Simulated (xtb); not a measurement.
# GFN2-xTB run of CH4MgS (SMILES C[S][MgH])

What is the electronic atomisation energy of CH4MgS at GFN2-xTB? 

Program for the calculation: xtb 6.7.1 later snapshot.

12 further runs of the same task are left out: 12 set aside as unsound or not needed.

## 1. The structure to begin with

CH4MgS: 7 atoms, total charge 0, spin state singlet. SMILES: `C[S][MgH]`. The shape comes from GFN2-xTB, which is rough for such elements, and wasn't checked as a minimum.

Bond lengths: C1–S2 1.820 Å, S2–Mg3 2.308 Å, C1–H4 1.088 Å, C1–H5 1.100 Å, C1–H6 1.088 Å, Mg3–H7 1.622 Å. Angles: C1–S2–Mg3 92.9°, S2–C1–H4 108.3°, S2–C1–H5 111.2°, S2–C1–H6 108.1°, S2–Mg3–H7 130.7°, H4–C1–H5 109.9°, H4–C1–H6 109.3°, H5–C1–H6 109.9°.

## 2. Energy and forces at GFN2-xTB

Input file input.inp:

```
$chrg 0
$spin 0
$end
```

Input file coord:

```
$coord
     -1.316194245802      1.203774438648     -0.207586414790  c
     -1.260787475828     -0.920750156963      2.496328210631  s
      2.420569090294     -2.853373064617      1.180889855279  mg
     -3.033482861556      0.841986372088     -1.278796565796  h
      0.349108004263      0.919824191162     -1.419940210044  h
     -1.347034576156      3.135452483240      0.497035765299  h
      4.187803167522     -2.326914263558     -1.267911743318  h
$end
```

On the command line:

```bash
$ xtb coord --grad -I input.inp > coord.out
```

What it wrote:

```text
* xtb version 6.7.1
[...]
          :  # basis functions                  28          :
[...]
          :  # electrons                        16          :
[...]
          :  Hamiltonian                  GFN2-xTB          :
[...]
          :  net charge                          0          :
          :  unpaired electrons                  0          :
[...]
   *** convergence criteria satisfied after 16 iterations ***
[...]
         ::                     SUMMARY                     ::
         :::::::::::::::::::::::::::::::::::::::::::::::::::::
         :: total energy              -7.968171872661 Eh    ::
         :: gradient norm              0.000415637242 Eh/a0 ::
         :: HOMO-LUMO gap              2.305639401068 eV    ::
         ::.................................................::
         :: SCC energy                -8.032508595618 Eh    ::
         :: -> isotropic ES            0.042841807071 Eh    ::
         :: -> anisotropic ES          0.004339148400 Eh    ::
         :: -> anisotropic XC          0.004768989554 Eh    ::
         :: -> dispersion             -0.003457918511 Eh    ::
         :: repulsion energy           0.064336722957 Eh    ::
         :: add. restraining           0.000000000000 Eh    ::
         :: total charge               0.000000000000 e     ::
         :::::::::::::::::::::::::::::::::::::::::::::::::::::
[...]
         8        2.0000           -0.3439159              -9.3584 (HOMO)
         9                         -0.2591852              -7.0528 (LUMO)
[...]
     #   Z          covCN         q      C6AA      α(0)
     1   6          3.811    -0.037    21.218     6.557
     2  16          1.770    -0.413   159.301    21.244
     3  12          1.721     0.463   106.703    24.199
     4   1          0.925     0.051     2.307     2.375
     5   1          0.925     0.049     2.330     2.387
     6   1          0.925     0.052     2.296     2.369
     7   1          0.848    -0.167     8.660     4.612
[...]
molecular dipole:
                 x           y           z       tot (Debye)
 q only:        0.785      -0.348      -0.373
   full:        0.757      -0.537      -0.116       2.377
molecular quadrupole (traceless):
[...]
          | TOTAL ENERGY               -7.968171872661 Eh   |
          | GRADIENT NORM               0.000415637242 Eh/α |
          | HOMO-LUMO GAP               2.305639401068 eV   |
           -------------------------------------------------
[...]
```

Standard error:

```text
normal termination of xtb
```

It took 0.026 s on 1 thread of Arm Neoverse V1, shared host.

## 3. The C atom: the energy at GFN2-xTB

Input file coord:

```
$coord
      0.000000000000      0.000000000000      0.000000000000  c
$end
```

On the command line:

```bash
$ xtb coord --chrg 0 -u 2 --scc --json > run.log 2> xtb.err
```

What it wrote:

```text
* xtb version 6.7.1
[...]
          :  # basis functions                   4          :
[...]
          :  # electrons                         4          :
[...]
          :  Hamiltonian                  GFN2-xTB          :
[...]
          :  net charge                          0          :
          :  unpaired electrons                  2          :
[...]
   *** convergence criteria satisfied after 45 iterations ***
[...]
         ::                     SUMMARY                     ::
         :::::::::::::::::::::::::::::::::::::::::::::::::::::
         :: total energy              -1.793296371365 Eh    ::
         :: gradient norm              0.000000000000 Eh/a0 ::
         :: HOMO-LUMO gap              0.000000000000 eV    ::
         ::.................................................::
         :: SCC energy                -1.793296371365 Eh    ::
         :: -> isotropic ES           -0.025000000000 Eh    ::
         :: -> anisotropic ES          0.000000000000 Eh    ::
         :: -> anisotropic XC          0.000000000000 Eh    ::
         :: -> dispersion              0.000000000000 Eh    ::
         :: repulsion energy           0.000000000000 Eh    ::
         :: add. restraining           0.000000000000 Eh    ::
         :: total charge               0.000000000000 e     ::
         :::::::::::::::::::::::::::::::::::::::::::::::::::::
[...]
         3        0.6667           -0.4732266             -12.8772 (HOMO)
         4        0.6667           -0.4732266             -12.8772 (LUMO)
[...]
     #   Z          covCN         q      C6AA      α(0)
     1   6          0.000     0.000    49.264    12.336
 Mol. C6AA /au·bohr⁶  :         49.263764
 Mol. C8AA /au·bohr⁸  :       1424.793668
 Mol. α(0) /au        :         12.336204
[...]
molecular dipole:
                 x           y           z       tot (Debye)
 q only:        0.000       0.000       0.000
   full:        0.000       0.000       0.000       0.000
molecular quadrupole (traceless):
[...]
          | TOTAL ENERGY               -1.793296371365 Eh   |
          | GRADIENT NORM               0.000000000000 Eh/α |
          | HOMO-LUMO GAP               0.000000000000 eV   |
           -------------------------------------------------
[...]
```

Standard error:

```text
normal termination of xtb
```

Wall time 0.022 s (1 thread of Arm Neoverse V1, shared host).

## 4. The H atom: a single-point energy at GFN2-xTB

Input file .CHRG:

```
0
```

Input file .UHF:

```
1
```

Input file input.xyz:

```xyz
1

H      0.000000     0.000000     0.000000
```

On the command line:

```bash
$ xtb input.xyz --gfn2 --scc | tee xtb.out
```

What it wrote:

```text
* xtb version 6.7.1
[...]
          :  # basis functions                   1          :
[...]
          :  # electrons                         1          :
[...]
          :  Hamiltonian                  GFN2-xTB          :
[...]
          :  net charge                          0          :
          :  unpaired electrons                  1          :
[...]
   *** convergence criteria satisfied after 3 iterations ***
[...]
         ::                     SUMMARY                     ::
         :::::::::::::::::::::::::::::::::::::::::::::::::::::
         :: total energy              -0.393482763936 Eh    ::
         :: gradient norm              0.000000000000 Eh/a0 ::
         :: HOMO-LUMO gap              0.000000000000 eV    ::
         ::.................................................::
         :: SCC energy                -0.393482763936 Eh    ::
         :: -> isotropic ES            0.000000000000 Eh    ::
         :: -> anisotropic ES          0.000000000000 Eh    ::
         :: -> anisotropic XC          0.000000000000 Eh    ::
         :: -> dispersion              0.000000000000 Eh    ::
         :: repulsion energy           0.000000000000 Eh    ::
         :: add. restraining           0.000000000000 Eh    ::
         :: total charge              -0.000000000000 e     ::
         :::::::::::::::::::::::::::::::::::::::::::::::::::::
[...]
         1        1.0000           -0.3934828             -10.7072 (HOMO)
      -------------------------------------------------------------
[...]
     #   Z          covCN         q      C6AA      α(0)
     1   1          0.000    -0.000     7.620     5.048
 Mol. C6AA /au·bohr⁶  :          7.620475
 Mol. C8AA /au·bohr⁸  :         92.118965
 Mol. α(0) /au        :          5.047619
[...]
molecular dipole:
                 x           y           z       tot (Debye)
 q only:        0.000       0.000       0.000
   full:        0.000       0.000       0.000       0.000
molecular quadrupole (traceless):
[...]
          | TOTAL ENERGY               -0.393482763936 Eh   |
          | GRADIENT NORM               0.000000000000 Eh/α |
          | HOMO-LUMO GAP              10.707211000000 eV   |
           -------------------------------------------------
[...]
```

Standard error:

```text
normal termination of xtb
```

Wall time 0.018 s (1 thread of Arm Neoverse V1, shared host).

## 5. The Mg atom: the energy at GFN2-xTB

Input file coord:

```
$coord
      0.000000000000      0.000000000000      0.000000000000  mg
$end
```

On the command line:

```bash
$ xtb coord -c 0 --json > coord.out 2> xtb.err
```

What it wrote:

```text
* xtb version 6.7.1
[...]
          :  # basis functions                  10          :
[...]
          :  # electrons                         2          :
[...]
          :  Hamiltonian                  GFN2-xTB          :
[...]
          :  net charge                          0          :
          :  unpaired electrons                  0          :
[...]
   *** convergence criteria satisfied after 3 iterations ***
[...]
         ::                     SUMMARY                     ::
         :::::::::::::::::::::::::::::::::::::::::::::::::::::
         :: total energy              -0.465974663792 Eh    ::
         :: gradient norm              0.000000000000 Eh/a0 ::
         :: HOMO-LUMO gap              4.881711000000 eV    ::
         ::.................................................::
         :: SCC energy                -0.465974663792 Eh    ::
         :: -> isotropic ES            0.000000000000 Eh    ::
         :: -> anisotropic ES          0.000000000000 Eh    ::
         :: -> anisotropic XC          0.000000000000 Eh    ::
         :: -> dispersion              0.000000000000 Eh    ::
         :: repulsion energy           0.000000000000 Eh    ::
         :: add. restraining           0.000000000000 Eh    ::
         :: total charge              -0.000000000000 e     ::
         :::::::::::::::::::::::::::::::::::::::::::::::::::::
[...]
         1        2.0000           -0.2329873              -6.3399 (HOMO)
         2                         -0.0535878              -1.4582 (LUMO)
[...]
     #   Z          covCN         q      C6AA      α(0)
     1  12          0.000    -0.000   702.168    75.574
 Mol. C6AA /au·bohr⁶  :        702.168257
 Mol. C8AA /au·bohr⁸  :      62866.377236
 Mol. α(0) /au        :         75.573600
[...]
molecular dipole:
                 x           y           z       tot (Debye)
 q only:        0.000       0.000       0.000
   full:        0.000       0.000       0.000       0.000
molecular quadrupole (traceless):
[...]
          | TOTAL ENERGY               -0.465974663792 Eh   |
          | GRADIENT NORM               0.000000000000 Eh/α |
          | HOMO-LUMO GAP               4.881711000000 eV   |
           -------------------------------------------------
[...]
```

Standard error:

```text
normal termination of xtb
```

Wall time 0.018 s (1 thread of Arm Neoverse V1, shared host).

## 6. The S atom: the energy at GFN2-xTB

Input file geom.xyz:

```xyz
1
start
S      0.00000000     0.00000000     0.00000000
```

Run the same way, it converges to -3.14646 Eh (log not shown).

## 7. What came out

At GFN2-xTB:

| quantity | value |
| --- | --- |
| molecule: total energy | -7.96817 Eh |
| molecule: dipole moment | 2.38 D |
| molecule: HOMO energy | -9.36 eV |
| molecule: LUMO energy | -7.05 eV |
| molecule: HOMO–LUMO gap | 2.31 eV |
| molecule: dispersion energy | -9.08 kJ/mol |
| molecule: largest force on an atom | 0.016 eV/Å |
| molecule: mean polarisability (D4 model) | 63.7 bohr³ |
| C atom: total energy | -1.79330 Eh |
| C atom: dipole moment | 0.00 D |
| C atom: HOMO energy (partly filled) | -12.88 eV |
| C atom: LUMO energy | -12.88 eV |
| C atom: mean polarisability (D4 model) | 12.3 bohr³ |
| H atom: total energy | -0.39348 Eh |
| H atom: dipole moment | 0.00 D |
| H atom: HOMO energy (partly filled) | -10.71 eV |
| H atom: mean polarisability (D4 model) | 5.0 bohr³ |
| Mg atom: total energy | -0.46597 Eh |
| Mg atom: dipole moment | 0.00 D |
| Mg atom: HOMO energy | -6.34 eV |
| Mg atom: LUMO energy | -1.46 eV |
| Mg atom: HOMO–LUMO gap | 4.88 eV |
| Mg atom: mean polarisability (D4 model) | 75.6 bohr³ |
| S atom: total energy | -3.14646 Eh |
| S atom: dipole moment | 0.00 D |
| S atom: HOMO energy (partly filled) | -11.38 eV |
| electronic atomisation energy | 26.899 eV |

The method runs without spin polarisation, so open shells lack the exchange term that lowers high spin: such energies come out too high. Taking the molecule apart into free atoms costs 26.90 eV (620 kcal/mol), before zero-point energy and without spin-orbit coupling. Tight-binding and semi-empirical models aren't fitted to free atoms, so this value can be far from the true one.
